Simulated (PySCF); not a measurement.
# C₂H₆FPSi: core binding energies at several levels of theory, part 2 of 4

PySCF 2.14.0. Atoms count from 0. The steps go on from the part before.

## 5. Core-electron binding energies: PBE0, X2C

What the job is given:

```
{"job": {"kind": "xps", "xc": "PBE0"}, "charge": 0, "multiplicity": 1}
F      0.250901     1.730089    -1.020433
C     -0.717278     0.814927    -0.714464
C     -0.879473     0.512199     0.765386
Si    -0.212422    -0.933406    -0.225871
P      1.991853    -1.362583    -0.263259
H     -1.636393     1.006996    -1.283764
H     -0.164846     1.030754     1.415549
H     -1.899487     0.506018     1.166416
H     -1.131756    -2.054044    -0.550129
H      2.272283     0.024118    -0.461454
H      2.163616    -1.300083     1.153831
```

Level: delta-SCF UKS PBE0, pcX-2 on the ionised atom, pcseg-1 elsewhere, spin-free X2C.

Log:

```text
ground state, core basis on atom 0 (F), 139 functions
  cycle   1  E = -811.38145016  |g| = 4.83e-01
  cycle   2  E = -811.34449786  |g| = 6.95e-01
  cycle   3  E = -811.42508390  |g| = 5.02e-02
  cycle   4  E = -811.42545675  |g| = 2.36e-02
  cycle   5  E = -811.42557816  |g| = 6.79e-03
  cycle   6  E = -811.42559062  |g| = 1.66e-03
  cycle   7  E = -811.42558946  |g| = 4.58e-04
  E(ground) = -811.42538049 Eh
hole in F 1s of atom 0
  cycle   1  E = -785.10710338  |g| = 2.60e+00
  cycle   2  E = -784.84028344  |g| = 2.20e+00
  cycle   3  E = -785.88591370  |g| = 5.16e-01
  cycle   4  E = -785.97046126  |g| = 3.10e-01
  cycle   5  E = -786.02020334  |g| = 3.28e-02
  cycle   6  E = -786.02062924  |g| = 1.08e-02
  cycle   7  E = -786.02069505  |g| = 2.83e-03
  cycle   8  E = -786.02069980  |g| = 1.08e-03
  cycle   9  E = -786.02070041  |g| = 2.59e-04
  E(ion) = -786.02055858 Eh   <S^2> = 0.7558   hole on atom = 1.000   binding energy = 691.300 eV
ground state, core basis on atom 1 (C), 139 functions
  cycle   1  E = -811.37866414  |g| = 8.86e-02
  cycle   2  E = -811.37766436  |g| = 1.02e-01
  cycle   3  E = -811.37937572  |g| = 1.71e-02
  cycle   4  E = -811.37942373  |g| = 3.62e-03
  cycle   5  E = -811.37942917  |g| = 3.98e-04
  E(ground) = -811.37961942 Eh
hole in C 1s of atom 1
  cycle   1  E = -800.08131180  |g| = 1.52e+00
  cycle   2  E = -797.18497372  |g| = 2.55e+00
  cycle   3  E = -800.36803524  |g| = 7.50e-01
  cycle   4  E = -800.61782729  |g| = 3.42e-01
  cycle   5  E = -800.65310425  |g| = 1.18e-01
  cycle   6  E = -800.65787042  |g| = 2.52e-02
  cycle   7  E = -800.65823309  |g| = 7.56e-03
  cycle   8  E = -800.65826862  |g| = 2.98e-03
  cycle   9  E = -800.65827502  |g| = 9.80e-04
  cycle  10  E = -800.65827601  |g| = 4.22e-04
  E(ion) = -800.65836898 Eh   <S^2> = 0.7672   hole on atom = 1.000   binding energy = 291.740 eV
ground state, core basis on atom 2 (C), 139 functions
  cycle   1  E = -811.37609864  |g| = 6.00e-02
  cycle   2  E = -811.37606132  |g| = 2.33e-02
  cycle   3  E = -811.37608362  |g| = 2.08e-02
  cycle   4  E = -811.37618367  |g| = 1.52e-03
  cycle   5  E = -811.37618414  |g| = 3.55e-04
  E(ground) = -811.37616977 Eh
hole in C 1s of atom 2
  cycle   1  E = -800.14734429  |g| = 1.52e+00
  cycle   2  E = -799.54896026  |g| = 1.77e+00
  cycle   3  E = -800.68463324  |g| = 3.07e-01
  cycle   4  E = -800.71596304  |g| = 1.67e-01
  cycle   5  E = -800.72630982  |g| = 3.58e-02
  cycle   6  E = -800.72676104  |g| = 8.39e-03
  cycle   7  E = -800.72680916  |g| = 2.29e-03
  cycle   8  E = -800.72681539  |g| = 1.02e-03
  cycle   9  E = -800.72681722  |g| = 4.92e-04
  E(ion) = -800.72677080 Eh   <S^2> = 0.7652   hole on atom = 1.000   binding energy = 289.785 eV
ground state, core basis on atom 3 (Si), 150 functions
  cycle   1  E = -811.44145996  |g| = 2.08e-01
  cycle   2  E = -811.44144621  |g| = 3.13e-02
  cycle   3  E = -811.44135188  |g| = 3.29e-02
  cycle   4  E = -811.44161638  |g| = 5.63e-03
  cycle   5  E = -811.44162339  |g| = 9.65e-04
  cycle   6  E = -811.44162390  |g| = 1.34e-04
  E(ground) = -811.44163782 Eh
hole in Si 1s of atom 3
  cycle   1  E = -742.57572605  |g| = 4.39e+00
  cycle   2  E = -742.74938128  |g| = 2.04e+00
  cycle   3  E = -743.26814719  |g| = 8.06e-01
  cycle   4  E = -743.62053318  |g| = 3.01e-01
  cycle   5  E = -743.66756520  |g| = 8.80e-02
  cycle   6  E = -743.67097078  |g| = 1.94e-02
  cycle   7  E = -743.67117564  |g| = 3.14e-03
  cycle   8  E = -743.67118253  |g| = 1.39e-03
  cycle   9  E = -743.67118437  |g| = 5.25e-04
  cycle  10  E = -743.67118407  |g| = 2.11e-04
  E(ion) = -743.67116066 Eh   <S^2> = 0.7525   hole on atom = 1.000   binding energy = 1844.129 eV
hole in Si 2p of atom 3
  cycle   1  E = -807.18539254  |g| = 1.23e+00
  cycle   2  E = -807.05093891  |g| = 1.10e+00
  cycle   3  E = -807.48003629  |g| = 2.80e-01
  cycle   4  E = -807.52453685  |g| = 9.07e-02
  cycle   5  E = -807.52748927  |g| = 3.69e-02
  cycle   6  E = -807.52820040  |g| = 3.07e-03
  cycle   7  E = -807.52820761  |g| = 1.10e-03
  cycle   8  E = -807.52820992  |g| = 6.63e-04
  cycle   9  E = -807.52821063  |g| = 3.06e-04
  E(ion) = -807.52816962 Eh   <S^2> = 0.7534   hole on atom = 1.002   binding energy = 106.491 eV
  2p3/2 = 106.270 eV   2p1/2 = 106.886 eV
ground state, core basis on atom 4 (P), 150 functions
  cycle   1  E = -811.46795538  |g| = 2.42e-01
  cycle   2  E = -811.46801174  |g| = 2.62e-02
  cycle   3  E = -811.46797106  |g| = 2.31e-02
  cycle   4  E = -811.46809479  |g| = 6.77e-03
  cycle   5  E = -811.46810877  |g| = 8.16e-04
  cycle   6  E = -811.46810775  |g| = 1.58e-04
  E(ground) = -811.46811046 Eh
hole in P 1s of atom 4
  cycle   1  E = -731.39916565  |g| = 4.75e+00
  cycle   2  E = -731.26346881  |g| = 2.18e+00
  cycle   3  E = -731.68408615  |g| = 1.13e+00
  cycle   4  E = -732.48577011  |g| = 3.08e-01
  cycle   5  E = -732.52995131  |g| = 1.67e-01
  cycle   6  E = -732.54384415  |g| = 3.49e-02
  cycle   7  E = -732.54434562  |g| = 1.39e-02
  cycle   8  E = -732.54442044  |g| = 3.21e-03
  cycle   9  E = -732.54442566  |g| = 9.28e-04
  cycle  10  E = -732.54442666  |g| = 2.34e-04
  E(ion) = -732.54443335 Eh   <S^2> = 0.7519   hole on atom = 1.000   binding energy = 2147.623 eV
hole in P 2p of atom 4
  cycle   1  E = -806.07403090  |g| = 1.36e+00
  cycle   2  E = -805.91169104  |g| = 1.16e+00
  cycle   3  E = -806.38031223  |g| = 3.41e-01
  cycle   4  E = -806.44855407  |g| = 1.23e-01
  cycle   5  E = -806.45614471  |g| = 4.64e-02
  cycle   6  E = -806.45725523  |g| = 1.12e-02
  cycle   7  E = -806.45730855  |g| = 2.80e-03
  cycle   8  E = -806.45731212  |g| = 9.95e-04
  cycle   9  E = -806.45731237  |g| = 2.79e-04
  E(ion) = -806.45731931 Eh   <S^2> = 0.7528   hole on atom = 1.002   binding energy = 136.351 eV
  2p3/2 = 136.114 eV   2p1/2 = 136.995 eV
```

Run time: 82 s. Hardware: 1 thread of Arm Neoverse N1, shared host; peak memory 0.67 GiB.

Binding energies by hole, beside the orbital energy of the ground state; the difference holds orbital relaxation and, for a density functional, its self-interaction error:

| hole | stands for | environment | ΔSCF (eV; 2p as the shell's mean) | −ε (eV) | ⟨S²⟩ |
| --- | --- | --- | --- | --- | --- |
| F1s on F0 | F0 | fluorine on an sp3 carbon | 691.30 | 674.4 | 0.756 |
| C1s on C1 | C1 | three-membered-ring carbon bearing a halogen | 291.74 | 280.5 | 0.767 |
| C1s on C2 | C2 | three-membered-ring carbon | 289.78 | 278.6 | 0.765 |
| Si1s on Si3 | Si3 | silicon bonded to 2 C, P, H, in a 3-membered ring | 1844.13 | 1806.9 | 0.753 |
| Si2p on Si3 | Si3 | silicon bonded to 2 C, P, H, in a 3-membered ring | 106.48 | 99.8 | 0.753 |
| P1s on P4 | P4 | phosphorus bonded to Si, 2 H | 2147.62 | 2106.6 | 0.752 |
| P2p on P4 | P4 | phosphorus bonded to Si, 2 H | 136.41 | 129.1 | 0.753 |

With the spin-orbit splitting: Si3 2p3/2 106.27, 2p1/2 106.89 eV; P4 2p3/2 136.11, 2p1/2 137.00 eV. The table gives each 2p level as the mean over the whole 2p shell (two parts 2p3/2, one part 2p1/2), which differs a little from the single hole in the log.

## 6. X-ray photoelectron lines: PBE, X2C

The job, as its differences from that of step 5:

```diff
@@ -1,2 +1,2 @@
-{"job": {"kind": "xps", "xc": "PBE0"}, "charge": 0, "multiplicity": 1}
+{"job": {"kind": "xps", "xc": "PBE"}, "charge": 0, "multiplicity": 1}
 F      0.250901     1.730089    -1.020433
```

With the program's defaults for keys left out, this is: delta-SCF UKS PBE, pcX-2 on the ionised atom, pcseg-1 elsewhere, spin-free X2C.

Log:

```text
ground state, core basis on atom 0 (F), 139 functions
  cycle   1  E = -811.29975229  |g| = 5.61e-01
  cycle   2  E = -811.09564994  |g| = 1.11e+00
  cycle   3  E = -811.36222705  |g| = 1.18e-01
  cycle   4  E = -811.36583434  |g| = 5.23e-02
  cycle   5  E = -811.36657785  |g| = 1.54e-02
  cycle   6  E = -811.36663210  |g| = 5.34e-03
  cycle   7  E = -811.36664172  |g| = 1.54e-03
  cycle   8  E = -811.36664091  |g| = 4.17e-04
  E(ground) = -811.36635505 Eh
hole in F 1s of atom 0
  cycle   1  E = -785.05201099  |g| = 2.62e+00
  cycle   2  E = -783.23365401  |g| = 2.80e+00
  cycle   3  E = -784.66209646  |g| = 1.32e+00
  cycle   4  E = -785.79349446  |g| = 5.61e-01
  cycle   5  E = -785.94623102  |g| = 2.08e-01
  cycle   6  E = -785.96123639  |g| = 1.25e-01
  cycle   7  E = -785.96932902  |g| = 1.34e-02
  cycle   8  E = -785.96943472  |g| = 5.34e-03
  cycle   9  E = -785.96945441  |g| = 9.98e-04
  cycle  10  E = -785.96945486  |g| = 4.32e-04
  E(ion) = -785.96926861 Eh   <S^2> = 0.7548   hole on atom = 1.000   binding energy = 691.090 eV
ground state, core basis on atom 1 (C), 139 functions
  cycle   1  E = -811.31927737  |g| = 9.71e-02
  cycle   2  E = -811.31672937  |g| = 1.36e-01
  cycle   3  E = -811.31979948  |g| = 3.41e-02
  cycle   4  E = -811.31999529  |g| = 1.11e-02
  cycle   5  E = -811.32003043  |g| = 1.09e-03
  cycle   6  E = -811.32003384  |g| = 3.45e-04
  E(ground) = -811.32027874 Eh
hole in C 1s of atom 1
  cycle   1  E = -800.03628778  |g| = 1.53e+00
  cycle   2  E = -796.14793003  |g| = 2.90e+00
  cycle   3  E = -800.00067815  |g| = 1.10e+00
  cycle   4  E = -800.52086582  |g| = 5.20e-01
  cycle   5  E = -800.59203525  |g| = 2.25e-01
  cycle   6  E = -800.61120984  |g| = 6.32e-02
  cycle   7  E = -800.61400664  |g| = 1.83e-02
  cycle   8  E = -800.61417181  |g| = 6.05e-03
  cycle   9  E = -800.61419265  |g| = 1.29e-03
  cycle  10  E = -800.61419414  |g| = 5.55e-04
  cycle  11  E = -800.61419374  |g| = 1.46e-04
  E(ion) = -800.61431163 Eh   <S^2> = 0.7637   hole on atom = 1.000   binding energy = 291.324 eV
ground state, core basis on atom 2 (C), 139 functions
  cycle   1  E = -811.31717495  |g| = 7.44e-02
  cycle   2  E = -811.31696343  |g| = 3.85e-02
  cycle   3  E = -811.31689562  |g| = 4.24e-02
  cycle   4  E = -811.31727743  |g| = 2.83e-03
  cycle   5  E = -811.31727820  |g| = 1.07e-03
  cycle   6  E = -811.31727840  |g| = 1.82e-04
  E(ground) = -811.31726706 Eh
hole in C 1s of atom 2
  cycle   1  E = -800.10118896  |g| = 1.53e+00
  cycle   2  E = -798.59599005  |g| = 2.30e+00
  cycle   3  E = -800.57072888  |g| = 4.68e-01
  cycle   4  E = -800.60604647  |g| = 4.13e-01
  cycle   5  E = -800.67845603  |g| = 8.39e-02
  cycle   6  E = -800.68091630  |g| = 2.82e-02
  cycle   7  E = -800.68142476  |g| = 5.52e-03
  cycle   8  E = -800.68144534  |g| = 1.90e-03
  cycle   9  E = -800.68144953  |g| = 3.56e-04
  E(ion) = -800.68139448 Eh   <S^2> = 0.7623   hole on atom = 1.000   binding energy = 289.417 eV
ground state, core basis on atom 3 (Si), 150 functions
  cycle   1  E = -811.38321433  |g| = 2.67e-01
  cycle   2  E = -811.38307466  |g| = 4.80e-02
  cycle   3  E = -811.38246095  |g| = 6.11e-02
  cycle   4  E = -811.38337022  |g| = 1.63e-02
  cycle   5  E = -811.38344798  |g| = 3.70e-03
  cycle   6  E = -811.38345356  |g| = 3.41e-04
  E(ground) = -811.38351309 Eh
hole in Si 1s of atom 3
  cycle   1  E = -742.55272957  |g| = 4.42e+00
  cycle   2  E = -741.87401289  |g| = 2.60e+00
  cycle   3  E = -742.41604594  |g| = 1.34e+00
  cycle   4  E = -743.47839869  |g| = 5.83e-01
  cycle   5  E = -743.62040140  |g| = 2.76e-01
  cycle   6  E = -743.65350933  |g| = 7.21e-02
  cycle   7  E = -743.65607078  |g| = 1.92e-02
  cycle   8  E = -743.65635333  |g| = 7.36e-03
  cycle   9  E = -743.65638437  |g| = 2.81e-03
  cycle  10  E = -743.65638849  |g| = 8.41e-04
  cycle  11  E = -743.65638881  |g| = 2.53e-04
  E(ion) = -743.65640616 Eh   <S^2> = 0.7518   hole on atom = 1.000   binding energy = 1842.948 eV
hole in Si 2p of atom 3
  cycle   1  E = -807.13827860  |g| = 1.24e+00
  cycle   2  E = -806.44949898  |g| = 1.55e+00
  cycle   3  E = -807.32421598  |g| = 5.10e-01
  cycle   4  E = -807.46703923  |g| = 1.94e-01
  cycle   5  E = -807.47725314  |g| = 1.01e-01
  cycle   6  E = -807.48317040  |g| = 1.62e-02
  cycle   7  E = -807.48334708  |g| = 6.90e-03
  cycle   8  E = -807.48336971  |g| = 2.51e-03
  cycle   9  E = -807.48337417  |g| = 5.43e-04
  cycle  10  E = -807.48337224  |g| = 1.88e-04
  E(ion) = -807.48337067 Eh   <S^2> = 0.7520   hole on atom = 1.002   binding energy = 106.128 eV
  2p3/2 = 105.898 eV   2p1/2 = 106.522 eV
ground state, core basis on atom 4 (P), 150 functions
  cycle   1  E = -811.40991042  |g| = 3.10e-01
  cycle   2  E = -811.40971708  |g| = 5.01e-02
  cycle   3  E = -811.40858344  |g| = 7.28e-02
  cycle   4  E = -811.41013221  |g| = 1.84e-02
  cycle   5  E = -811.41022462  |g| = 3.65e-03
  cycle   6  E = -811.41022872  |g| = 6.70e-04
  cycle   7  E = -811.41022889  |g| = 2.18e-04
  E(ground) = -811.41024561 Eh
hole in P 1s of atom 4
  cycle   1  E = -731.37980079  |g| = 4.79e+00
  cycle   2  E = -727.73092536  |g| = 3.17e+00
  cycle   3  E = -713.29166714  |g| = 4.07e+00
  cycle   4  E = -732.18766633  |g| = 7.52e-01
  cycle   5  E = -732.25588975  |g| = 7.63e-01
  cycle   6  E = -732.51858577  |g| = 1.66e-01
  cycle   7  E = -732.53155692  |g| = 7.46e-02
  cycle   8  E = -732.53355284  |g| = 2.11e-02
  cycle   9  E = -732.53376052  |g| = 8.66e-03
  cycle  10  E = -732.53380160  |g| = 2.17e-03
  cycle  11  E = -732.53380342  |g| = 6.98e-04
  cycle  12  E = -732.53380381  |g| = 1.59e-04
  E(ion) = -732.53384310 Eh   <S^2> = 0.7514   hole on atom = 1.000   binding energy = 2146.336 eV
hole in P 2p of atom 4
  cycle   1  E = -806.02812036  |g| = 1.37e+00
  cycle   2  E = -803.16070328  |g| = 2.25e+00
  cycle   3  E = -805.81269749  |g| = 9.45e-01
  cycle   4  E = -806.39171037  |g| = 2.07e-01
  cycle   5  E = -806.39696128  |g| = 1.77e-01
  cycle   6  E = -806.41212362  |g| = 6.02e-02
  cycle   7  E = -806.41418118  |g| = 1.33e-02
  cycle   8  E = -806.41425267  |g| = 4.65e-03
  cycle   9  E = -806.41425980  |g| = 2.36e-03
  cycle  10  E = -806.41426574  |g| = 2.64e-04
  E(ion) = -806.41430041 Eh   <S^2> = 0.7517   hole on atom = 1.002   binding energy = 135.947 eV
  2p3/2 = 135.717 eV   2p1/2 = 136.609 eV
```

Run time: 44 s. Hardware: 1 thread of Arm Neoverse N1, shared host; peak memory 0.59 GiB.

Binding energies by hole, beside the orbital energy of the ground state; the difference holds orbital relaxation and, for a density functional, its self-interaction error:

| hole | stands for | environment | ΔSCF (eV; 2p as the shell's mean) | −ε (eV) | ⟨S²⟩ |
| --- | --- | --- | --- | --- | --- |
| F1s on F0 | F0 | fluorine on an sp3 carbon | 691.09 | 660.4 | 0.755 |
| C1s on C1 | C1 | three-membered-ring carbon bearing a halogen | 291.32 | 271.2 | 0.764 |
| C1s on C2 | C2 | three-membered-ring carbon | 289.42 | 269.3 | 0.762 |
| Si1s on Si3 | Si3 | silicon bonded to 2 C, P, H, in a 3-membered ring | 1842.95 | 1783.7 | 0.752 |
| Si2p on Si3 | Si3 | silicon bonded to 2 C, P, H, in a 3-membered ring | 106.11 | 94.3 | 0.752 |
| P1s on P4 | P4 | phosphorus bonded to Si, 2 H | 2146.34 | 2081.6 | 0.751 |
| P2p on P4 | P4 | phosphorus bonded to Si, 2 H | 136.01 | 123.0 | 0.752 |

With the spin-orbit splitting: Si3 2p3/2 105.90, 2p1/2 106.52 eV; P4 2p3/2 135.72, 2p1/2 136.61 eV. The table gives each 2p level as the mean over the whole 2p shell (two parts 2p3/2, one part 2p1/2), which differs a little from the single hole in the log.

## 7. Core holes by ΔSCF: HF, X2C

The job, as its differences from that of step 6:

```diff
@@ -1,2 +1,2 @@
-{"job": {"kind": "xps", "xc": "PBE"}, "charge": 0, "multiplicity": 1}
+{"job": {"kind": "xps", "xc": "HF"}, "charge": 0, "multiplicity": 1}
 F      0.250901     1.730089    -1.020433
```

Method: delta-SCF UKS HF, pcX-2 on the ionised atom, pcseg-1 elsewhere, spin-free X2C.

Log:

```text
ground state, core basis on atom 0 (F), 139 functions
  cycle   1  E = -809.56460773  |g| = 5.47e-01
  cycle   2  E = -809.63330293  |g| = 3.24e-01
  cycle   3  E = -809.65115146  |g| = 6.24e-02
  cycle   4  E = -809.65282914  |g| = 1.33e-02
  cycle   5  E = -809.65292647  |g| = 4.14e-03
  cycle   6  E = -809.65293703  |g| = 1.36e-03
  cycle   7  E = -809.65293833  |g| = 3.77e-04
  E(ground) = -809.65293833 Eh
hole in F 1s of atom 0
  cycle   1  E = -783.34795983  |g| = 2.56e+00
  cycle   2  E = -784.01801448  |g| = 1.18e+00
  cycle   3  E = -784.25045862  |g| = 8.55e-02
  cycle   4  E = -784.25258589  |g| = 1.93e-02
  cycle   5  E = -784.25284865  |g| = 9.52e-03
  cycle   6  E = -784.25291798  |g| = 2.95e-03
  cycle   7  E = -784.25292691  |g| = 9.26e-04
  cycle   8  E = -784.25292841  |g| = 4.15e-04
  E(ion) = -784.25292841 Eh   <S^2> = 0.7620   hole on atom = 1.000   binding energy = 691.169 eV
ground state, core basis on atom 1 (C), 139 functions
  cycle   1  E = -809.60589458  |g| = 5.82e-02
  cycle   2  E = -809.60625395  |g| = 3.38e-02
  cycle   3  E = -809.60643238  |g| = 3.68e-03
  cycle   4  E = -809.60643647  |g| = 6.96e-04
  cycle   5  E = -809.60643677  |g| = 2.79e-04
  E(ground) = -809.60643677 Eh
hole in C 1s of atom 1
  cycle   1  E = -798.29610975  |g| = 1.50e+00
  cycle   2  E = -798.60030850  |g| = 9.07e-01
  cycle   3  E = -798.86500960  |g| = 1.47e-01
  cycle   4  E = -798.87351401  |g| = 4.66e-02
  cycle   5  E = -798.87465519  |g| = 1.96e-02
  cycle   6  E = -798.87530469  |g| = 1.17e-02
  cycle   7  E = -798.87569647  |g| = 5.45e-03
  cycle   8  E = -798.87578054  |g| = 2.47e-03
  cycle   9  E = -798.87579478  |g| = 1.16e-03
  cycle  10  E = -798.87579776  |g| = 5.87e-04
  cycle  11  E = -798.87579862  |g| = 2.40e-04
  E(ion) = -798.87579862 Eh   <S^2> = 0.8030   hole on atom = 1.000   binding energy = 291.996 eV
ground state, core basis on atom 2 (C), 139 functions
  cycle   1  E = -809.60168930  |g| = 2.83e-02
  cycle   2  E = -809.60179331  |g| = 5.96e-03
  cycle   3  E = -809.60180272  |g| = 2.63e-03
  cycle   4  E = -809.60180467  |g| = 5.19e-04
  cycle   5  E = -809.60180488  |g| = 1.41e-04
  E(ground) = -809.60180488 Eh
hole in C 1s of atom 2
  cycle   1  E = -798.36579376  |g| = 1.50e+00
  cycle   2  E = -798.69471235  |g| = 8.52e-01
  cycle   3  E = -798.93887122  |g| = 1.14e-01
  cycle   4  E = -798.94470389  |g| = 2.81e-02
  cycle   5  E = -798.94534841  |g| = 1.71e-02
  cycle   6  E = -798.94582750  |g| = 9.23e-03
  cycle   7  E = -798.94605552  |g| = 3.43e-03
  cycle   8  E = -798.94608412  |g| = 1.27e-03
  cycle   9  E = -798.94608755  |g| = 3.79e-04
  E(ion) = -798.94608755 Eh   <S^2> = 0.7925   hole on atom = 1.000   binding energy = 289.957 eV
ground state, core basis on atom 3 (Si), 150 functions
  cycle   1  E = -809.66802578  |g| = 7.34e-02
  cycle   2  E = -809.66824597  |g| = 8.92e-03
  cycle   3  E = -809.66826161  |g| = 3.88e-03
  cycle   4  E = -809.66826586  |g| = 9.32e-04
  cycle   5  E = -809.66826629  |g| = 3.07e-04
  E(ground) = -809.66826629 Eh
hole in Si 1s of atom 3
  cycle   1  E = -740.71428252  |g| = 4.32e+00
  cycle   2  E = -741.63535641  |g| = 1.07e+00
  cycle   3  E = -741.77757085  |g| = 1.36e-01
  cycle   4  E = -741.78550579  |g| = 3.93e-02
  cycle   5  E = -741.78632370  |g| = 8.40e-03
  cycle   6  E = -741.78642033  |g| = 4.60e-03
  cycle   7  E = -741.78646415  |g| = 2.79e-03
  cycle   8  E = -741.78649635  |g| = 1.89e-03
  cycle   9  E = -741.78651290  |g| = 1.27e-03
  cycle  10  E = -741.78652414  |g| = 5.13e-04
  cycle  11  E = -741.78652565  |g| = 2.27e-04
  E(ion) = -741.78652565 Eh   <S^2> = 0.7602   hole on atom = 1.000   binding energy = 1847.156 eV
hole in Si 2p of atom 3
  cycle   1  E = -805.42516540  |g| = 1.21e+00
  cycle   2  E = -805.70347183  |g| = 4.64e-01
  cycle   3  E = -805.76100705  |g| = 4.96e-02
  cycle   4  E = -805.76257707  |g| = 2.10e-02
  cycle   5  E = -805.76292484  |g| = 7.97e-03
  cycle   6  E = -805.76303288  |g| = 4.60e-03
  cycle   7  E = -805.76308877  |g| = 2.47e-03
  cycle   8  E = -805.76311252  |g| = 1.49e-03
  cycle   9  E = -805.76312073  |g| = 9.17e-04
  cycle  10  E = -805.76312535  |g| = 5.09e-04
  cycle  11  E = -805.76312682  |g| = 2.84e-04
  E(ion) = -805.76312682 Eh   <S^2> = 0.7647   hole on atom = 1.002   binding energy = 106.264 eV
  2p3/2 = 106.075 eV   2p1/2 = 106.669 eV
ground state, core basis on atom 4 (P), 150 functions
  cycle   1  E = -809.69320253  |g| = 8.40e-02
  cycle   2  E = -809.69337611  |g| = 7.12e-03
  cycle   3  E = -809.69338604  |g| = 2.06e-03
  cycle   4  E = -809.69338749  |g| = 7.66e-04
  cycle   5  E = -809.69338784  |g| = 3.05e-04
  E(ground) = -809.69338784 Eh
hole in P 1s of atom 4
  cycle   1  E = -729.52416790  |g| = 4.68e+00
  cycle   2  E = -730.51571268  |g| = 1.08e+00
  cycle   3  E = -730.63967739  |g| = 1.09e-01
  cycle   4  E = -730.64319806  |g| = 2.54e-02
  cycle   5  E = -730.64352355  |g| = 7.04e-03
  cycle   6  E = -730.64356958  |g| = 3.26e-03
  cycle   7  E = -730.64358785  |g| = 1.89e-03
  cycle   8  E = -730.64359709  |g| = 1.09e-03
  cycle   9  E = -730.64360093  |g| = 4.63e-04
  E(ion) = -730.64360093 Eh   <S^2> = 0.7550   hole on atom = 1.000   binding energy = 2151.054 eV
hole in P 2p of atom 4
  cycle   1  E = -804.30898011  |g| = 1.34e+00
  cycle   2  E = -804.63889886  |g| = 4.74e-01
  cycle   3  E = -804.68359959  |g| = 3.35e-02
  cycle   4  E = -804.68427963  |g| = 1.67e-02
  cycle   5  E = -804.68447171  |g| = 6.24e-03
  cycle   6  E = -804.68453556  |g| = 3.29e-03
  cycle   7  E = -804.68455871  |g| = 1.94e-03
  cycle   8  E = -804.68456777  |g| = 1.31e-03
  cycle   9  E = -804.68457014  |g| = 8.08e-04
  cycle  10  E = -804.68457058  |g| = 3.00e-04
  E(ion) = -804.68457058 Eh   <S^2> = 0.7608   hole on atom = 1.002   binding energy = 136.297 eV
  2p3/2 = 136.024 eV   2p1/2 = 136.876 eV
```

Run time: 50 s. Hardware: 1 thread of Arm Neoverse N1, shared host; peak memory 0.67 GiB.

Binding energies by hole, beside the orbital energy of the ground state; the difference holds orbital relaxation and, for a density functional, its self-interaction error:

| hole | stands for | environment | ΔSCF (eV; 2p as the shell's mean) | −ε (eV) | ⟨S²⟩ |
| --- | --- | --- | --- | --- | --- |
| F1s on F0 | F0 | fluorine on an sp3 carbon | 691.17 | 715.8 | 0.762 |
| C1s on C1 | C1 | three-membered-ring carbon bearing a halogen | 292.00 | 307.8 | 0.803 |
| C1s on C2 | C2 | three-membered-ring carbon | 289.96 | 305.7 | 0.792 |
| Si1s on Si3 | Si3 | silicon bonded to 2 C, P, H, in a 3-membered ring | 1847.16 | 1876.3 | 0.760 |
| Si2p on Si3 | Si3 | silicon bonded to 2 C, P, H, in a 3-membered ring | 106.27 | 115.5 | 0.765 |
| P1s on P4 | P4 | phosphorus bonded to Si, 2 H | 2151.05 | 2181.5 | 0.755 |
| P2p on P4 | P4 | phosphorus bonded to Si, 2 H | 136.31 | 146.5 | 0.761 |

With the spin-orbit splitting: Si3 2p3/2 106.07, 2p1/2 106.67 eV; P4 2p3/2 136.02, 2p1/2 136.88 eV. The table gives each 2p level as the mean over the whole 2p shell (two parts 2p3/2, one part 2p1/2), which differs a little from the single hole in the log.

[end of part 2 of 4]
